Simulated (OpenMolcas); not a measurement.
# BSiH4O2F (SMILES OB(F)O[SiH3]), step by step

Wanted: a single-point energy (HF/ANO-RCC-MB), then a single-point energy (CASSCF(2,2)/ANO-RCC-VDZP), then the energy along one coordinate (CASPT2(2,2)/ANO-RCC-VDZP), then an energy scan (SC-NEVPT2(2,2)/ANO-RCC-VDZP), then the energy along one coordinate (MC-PDFT[tPBE](2,2)/ANO-RCC-VDZP) of BSiH4O2F. 

The results are computed with OpenMolcas 26.06.

## (1) Starting point

The species is BSiH4O2F (9 atoms), meant as a singlet with charge 0. As SMILES, `OB(F)O[SiH3]`. Geometry: relaxed at PBE0-D4/def2-TZVP. This is one conformer, not always the lowest.

Bond lengths: O1–B2 1.359 Å, B2–F3 1.334 Å, B2–O4 1.348 Å, O4–Si5 1.655 Å, O1–H6 0.960 Å, Si5–H7 1.480 Å, Si5–H8 1.484 Å, Si5–H9 1.484 Å. Some angles: O1–B2–F3 120.0°, O1–B2–O4 121.1°, F3–B2–O4 118.9°, B2–O4–Si5 131.9°, B2–O1–H6 113.4°, O4–Si5–H7 106.4°, O4–Si5–H8 110.2°, O4–Si5–H9 110.2°, H7–Si5–H8 110.1°, H7–Si5–H9 110.1°.

## (2) A single-point energy at HF/ANO-RCC-MB (DKH2) (run 1)

input.xyz

```xyz
9

O     -1.614100     0.556700     0.394000
B     -0.395400     1.157100     0.352700
F     -0.277300     2.450800     0.657900
O      0.708900     0.466900     0.006200
Si     0.934200    -1.114900    -0.425000
H     -2.322500     1.149900     0.654100
H      2.381900    -1.273900    -0.690900
H      0.154500    -1.427600    -1.647800
H      0.518200    -2.011000     0.681800
```

step1.inp

```
&GATEWAY
Coord=input.xyz
Basis=ANO-RCC-MB
Group=NoSym
&SEWARD
&SCF
PrOrbitals=0
&LOCALISATION
Occupied
Freeze
Pipek-Mezey
&LOCALISATION
FileOrb=$Project.LocOrb
Virtual
Pipek-Mezey
```

Started as:

```bash
$ export MOLCAS_MEM=1860
$ pymolcas step1.inp > step1.log
```

The program printed:

```text
--- Start Module: gateway ---
[...]
--- Stop Module: gateway /rc=_RC_ALL_IS_WELL_ ---
[...]
      Basis functions           33
[...]
       Convergence after  10 Iterations
[...]
::    Total SCF energy                               -565.8043753917
[...]
      Total spin, S                                     0.0000000000
[...]
      Total electronic charge=   48.000000
      Total            charge=   -0.000000
[...]
      Dipole Moment (debye):
      Origin of the operator (angstrom)=    0.0295    0.4350    0.1051
                   X= -1.0881E+00               Y= -1.1915E+00               Z= -1.2606E-01           Total=  1.6185E+00
      Quadrupole Moment (debye*angstrom):
[...]
--- Start Module: localisation ---
[...]
--- Stop Module: localisation /rc=_RC_ALL_IS_WELL_ ---
--- Start Module: localisation ---
[...]
--- Stop Module: localisation /rc=_RC_ALL_IS_WELL_ ---
[...]
```

Run time: 3.3 s. Hardware: 1 thread of Arm Neoverse V2, shared host; peak memory 0.41 GiB.

## (3) A single-point energy at CASSCF(2,2)/ANO-RCC-VDZP (DKH2, RICD fitting) (run 2)

input.xyz is that of step 2.

step2.input

```
&gateway
coord=input.xyz
basis=ANO-RCC-MB
group=NoSym
&seward
&rasscf
fileorb=$CurrDir/step1.LocOrb
alter=2
1 21 24
1 25 26
spin=1
nactel=2 0 0
inactive=23
ras2=2
orblisting=Nothing
>>> COPY $Project.RunFile RUNFIL1
>>> COPY $Project.RasOrb INPORB
&gateway
coord=input.xyz
basis=ANO-RCC-VDZP
group=NoSym
ricd
&seward
>>> COPY $Project.RunFile RUNFIL2
&expbas
&rasscf
fileorb=$Project.ExpOrb
spin=1
nactel=2 0 0
inactive=23
ras2=2
orblisting=Nothing
```

Started as:

```bash
$ export MOLCAS_MEM=1860
$ pymolcas step2.input > step2.log
```

The program printed:

```text
--- Start Module: gateway ---
[...]
--- Stop Module: gateway /rc=_RC_ALL_IS_WELL_ ---
[...]
      Basis functions           33
[...]
      Number of active orbitals                  2
[...]
      Spin quantum number                      0.0
[...]
      Active orbitals                            2
[...]
      Number of CSFs                             3
[...]
      Number of root(s) required                 1
[...]
      Convergence after 15 iterations
[...]
      printout of CI-coefficients larger than  0.05 for root  1
      energy=    -565.816224
      conf/sym  11     Coeff  Weight
             1  20   0.99618 0.99237
             3  02  -0.08737 0.00763
      Natural orbitals and occupation numbers for root  1
      sym 1:   1.984734   0.015266
      ************************************************************************************************************************
      *                                                    Final results                                                     *
[...]
::    RASSCF root number  1 Total energy:   -565.81622381
[...]
      Basis functions           94
[...]
--- Start Module: expbas ---
[...]
--- Stop Module: expbas /rc=_RC_ALL_IS_WELL_ ---
--- Start Module: rasscf ---
[...]
      Convergence after 17 iterations
[...]
      Natural orbitals and occupation numbers for root  1
      sym 1:   1.986683   0.013317
      ************************************************************************************************************************
      *                                                    Final results                                                     *
[...]
::    RASSCF root number  1 Total energy:   -566.26417288
[...]
      Total electronic charge=   48.000000
      Total            charge=   -0.000000
[...]
      Dipole Moment (debye):
      Origin of the operator (angstrom)=    0.0295    0.4350    0.1051
                   X= -1.2450E+00               Y= -7.0948E-01               Z=  1.9060E-02           Total=  1.4331E+00
      Quadrupole Moment (debye*angstrom):
[...]
--- Stop Module: rasscf /rc=_RC_ALL_IS_WELL_ ---
[...]
```

Wall time 11 s (1 thread of Arm Neoverse V2, shared host); peak memory 0.41 GiB.

## (4) The energy along one coordinate at CASPT2(2,2)/ANO-RCC-VDZP (DKH2, RICD fitting, ipea shift 0.25 Eh, pt2 variant SS) (run 3)

step3.input

```
* BFH4O2Si CASPT2
>>> COPY $CurrDir/step2.RasOrb $Project.RasOrb
>>> ForEach K in (1, 2, 3, 4, 5, 6, 7, 8, 9)

&GATEWAY
 Coord
 $CurrDir/point$K.xyz
 Basis
 ANO-RCC-VDZP
 Group
 NoSym
 RICD

&SEWARD

&RASSCF
 FileOrb
 $Project.RasOrb
 Spin
 1
 Nactel
 2 0 0
 Inactive
 23
 Ras2
 2
 OrbListing
 Nothing

&CASPT2
 Imaginary
 0.2
 Frozen
 9
>>> EndDo
```

Started as:

```bash
$ export MOLCAS_MEM=1860
$ pymolcas step3.input > step3.log
```

The program printed:

```text
[...]
      Basis functions           94
[...]
      Number of active orbitals                  2
[...]
      Spin quantum number                      0.0
[...]
      Active orbitals                            2
[...]
      Number of CSFs                             3
[...]
      Number of root(s) required                 1
[...]
      Convergence after 17 iterations
[...]
      Natural orbitals and occupation numbers for root  1
      sym 1:   1.990131   0.009869
      ************************************************************************************************************************
      *                                                    Final results                                                     *
[...]
::    RASSCF root number  1 Total energy:   -566.23640029
[...]
::    CASPT2 Root  1     Total energy:   -566.96789132
[...]
      Convergence after 15 iterations
[...]
      Natural orbitals and occupation numbers for root  1
      sym 1:   1.986681   0.013319
      ************************************************************************************************************************
      *                                                    Final results                                                     *
[...]
      Convergence after 22 iterations
[...]
      Natural orbitals and occupation numbers for root  1
      sym 1:   1.769714   0.230286
      ************************************************************************************************************************
      *                                                    Final results                                                     *
[...]
      Convergence after 14 iterations
[...]
      Natural orbitals and occupation numbers for root  1
      sym 1:   1.391733   0.608267
      ************************************************************************************************************************
      *                                                    Final results                                                     *
[...]
      Convergence after 15 iterations
[...]
      Natural orbitals and occupation numbers for root  1
      sym 1:   1.142397   0.857603
      ************************************************************************************************************************
      *                                                    Final results                                                     *
[...]
::    RASSCF root number  1 Total energy:   -566.09678088
[...]
::    CASPT2 Root  1     Total energy:   -566.79895994
[...]
      Convergence after 10 iterations
[...]
::    RASSCF root number  1 Total energy:   -566.09626197
[...]
::    CASPT2 Root  1     Total energy:   -566.79657972
[...]
```

Run time: 74 s. Hardware: 1 thread of Arm Neoverse V2, shared host; peak memory 0.085 GiB.

The scan, from its lowest point:

```tsv
Si5–O4 (Å)	energy (kJ/mol)
1.489	76.7
1.655	0.0
1.820	19.2
2.069	113.0
2.400	256.1
2.813	403.1
3.310	494.6
3.972	520.2
4.965	526.4
```

## (5) The energy along one coordinate at SC-NEVPT2(2,2)/ANO-RCC-VDZP (DKH2, RICD fitting, pt2 variant SC-NEVPT2) (run 4)

step4.input

```
>>> COPY $CurrDir/step2.RasOrb $Project.RasOrb
>>> ForEach K in (1, 2, 3, 4, 5, 6, 7, 8, 9)

&GATEWAY
  Coord=$CurrDir/point$K.xyz
  Basis=ANO-RCC-VDZP
  Group=NoSym
  RICD

&SEWARD

&RASSCF
  FileOrb=$Project.RasOrb
  Spin=1
  Nactel=2 0 0
  Inactive=23
  Ras2=2
  OrbListing=Nothing

&CASPT2
  SC-NEVPT2
  Frozen=9
>>> EndDo
```

Started as:

```bash
$ export MOLCAS_MEM=1860
$ pymolcas step4.input > step4.log
```

The program printed:

```text
[...]
      Basis functions           94
[...]
      Number of active orbitals                  2
[...]
      Spin quantum number                      0.0
[...]
      Active orbitals                            2
[...]
      Number of CSFs                             3
[...]
      Number of root(s) required                 1
[...]
      Convergence after 17 iterations
[...]
      printout of CI-coefficients larger than  0.05 for root  1
      energy=    -566.236400
      conf/sym  11     Coeff  Weight
             1  20   0.99753 0.99507
             3  02  -0.07025 0.00493
      Natural orbitals and occupation numbers for root  1
      sym 1:   1.990131   0.009869
      ************************************************************************************************************************
      *                                                    Final results                                                     *
[...]
::    RASSCF root number  1 Total energy:   -566.23640029
[...]
      E2 (Variational):          -0.7284354478
[...]
::    SC-NEVPT2 Root  1     Total energy:   -566.96472524
[...]
      Convergence after 15 iterations
[...]
      Natural orbitals and occupation numbers for root  1
      sym 1:   1.986681   0.013319
      ************************************************************************************************************************
      *                                                    Final results                                                     *
[...]
      Convergence after 22 iterations
[...]
      Natural orbitals and occupation numbers for root  1
      sym 1:   1.769714   0.230286
      ************************************************************************************************************************
      *                                                    Final results                                                     *
[...]
      Convergence after 14 iterations
[...]
      Natural orbitals and occupation numbers for root  1
      sym 1:   1.391733   0.608267
      ************************************************************************************************************************
      *                                                    Final results                                                     *
[...]
      Convergence after 15 iterations
[...]
::    RASSCF root number  1 Total energy:   -566.09678088
[...]
::    SC-NEVPT2 Root  1     Total energy:   -566.79432921
[...]
      Convergence after 10 iterations
[...]
::    RASSCF root number  1 Total energy:   -566.09626197
[...]
      E2 (Variational):          -0.6958641802
[...]
      Reference weight:           0.83064
[...]
::    SC-NEVPT2 Root  1     Total energy:   -566.79212616
[...]
```

Wall time 69 s (1 thread of Arm Neoverse V2, shared host); peak memory 0.085 GiB.

The scan, from its lowest point:

```tsv
Si5–O4 (Å)	energy (kJ/mol)
1.489	80.6
1.655	0.0
1.820	15.4
2.069	104.3
2.400	244.5
2.813	401.7
3.310	502.6
3.972	527.9
4.965	533.7
```

## (6) The energy along one coordinate at MC-PDFT[tPBE](2,2)/ANO-RCC-VDZP (DKH2, RICD fitting) (run 5)

step5.inp

```
>>> COPY $CurrDir/step2.RasOrb $Project.RasOrb
>>> ForEach K in (1, 2, 3, 4, 5, 6, 7, 8, 9)

&GATEWAY
  Coord
  $CurrDir/point$K.xyz
  Basis
  ANO-RCC-VDZP
  Group
  NoSym
  RICD

&SEWARD

&RASSCF
  FileOrb
  $Project.RasOrb
  Spin
  1
  Nactel
  2 0 0
  Inactive
  23
  Ras2
  2
  OrbListing
  Nothing

&MCPDFT
  KSDFT
  T:PBE
>>> EndDo
```

Started as:

```bash
$ export MOLCAS_MEM=1860
$ pymolcas step5.inp > step5.log
```

The program printed:

```text
--- Start Module: gateway ---
[...]
      Basis functions           94
[...]
      Number of active orbitals                  2
[...]
      Spin quantum number                      0.0
[...]
      Active orbitals                            2
[...]
      Number of CSFs                             3
[...]
      Number of root(s) required                 1
[...]
      Convergence after 17 iterations
[...]
      printout of CI-coefficients larger than  0.05 for root  1
      energy=    -566.236400
      conf/sym  11     Coeff  Weight
             1  20   0.99753 0.99507
             3  02  -0.07025 0.00493
      Natural orbitals and occupation numbers for root  1
      sym 1:   1.990131   0.009869
      ************************************************************************************************************************
      *                                                    Final results                                                     *
[...]
::    RASSCF root number  1 Total energy:   -566.23640029
[...]
::    MCPDFT root number  1 Total energy:   -567.65178016
[...]
      Convergence after 15 iterations
[...]
      Natural orbitals and occupation numbers for root  1
      sym 1:   1.986681   0.013319
      ************************************************************************************************************************
      *                                                    Final results                                                     *
[...]
      Convergence after 22 iterations
[...]
      Natural orbitals and occupation numbers for root  1
      sym 1:   1.769714   0.230286
      ************************************************************************************************************************
      *                                                    Final results                                                     *
[...]
      Convergence after 14 iterations
[...]
      Natural orbitals and occupation numbers for root  1
      sym 1:   1.391733   0.608267
      ************************************************************************************************************************
      *                                                    Final results                                                     *
[...]
      Convergence after 15 iterations
[...]
::    RASSCF root number  1 Total energy:   -566.09678088
[...]
::    MCPDFT root number  1 Total energy:   -567.48381849
[...]
      Convergence after 10 iterations
[...]
::    RASSCF root number  1 Total energy:   -566.09626197
[...]
      Total electronic charge=   48.000000
      Total            charge=   -0.000000
[...]
::    MCPDFT root number  1 Total energy:   -567.48222202
[...]
```

It took 76 s on 1 thread of Arm Neoverse V2, shared host; peak memory 0.085 GiB.

The scan, from its lowest point:

```tsv
Si5–O4 (Å)	energy (kJ/mol)
1.489	75.7
1.655	0.0
1.820	18.0
2.069	107.2
2.400	239.3
2.813	376.9
3.310	486.8
3.972	516.7
4.965	520.9
```

## (7) Outcome

```
                                                         quantity          value
                               run 1, HF/ANO-RCC-MB: total energy  -565.80438 Eh
                              run 1, HF/ANO-RCC-MB: dipole moment         1.62 D
                                run 1, HF/ANO-RCC-MB: HOMO energy      -13.45 eV
                                run 1, HF/ANO-RCC-MB: LUMO energy        5.31 eV
                              run 1, HF/ANO-RCC-MB: HOMO–LUMO gap       18.76 eV
                    run 2, CASSCF(2,2)/ANO-RCC-VDZP: total energy  -566.26417 Eh
  run 2, CASSCF(2,2)/ANO-RCC-VDZP: dipole moment (CASSCF density)         1.43 D
       run 3, CASPT2(2,2)/ANO-RCC-VDZP: lowest energy of the scan  -566.99709 Eh
    run 4, SC-NEVPT2(2,2)/ANO-RCC-VDZP: lowest energy of the scan  -566.99541 Eh
run 5, MC-PDFT[tPBE](2,2)/ANO-RCC-VDZP: lowest energy of the scan  -567.68063 Eh
```

Mulliken charges (run 1, HF/ANO-RCC-MB) run from -0.81 on O4 to +1.10 on B2; they depend strongly on the basis. Mulliken charges (run 2, CASSCF(2,2)/ANO-RCC-VDZP) run from -0.61 on O4 to +0.88 on B2.
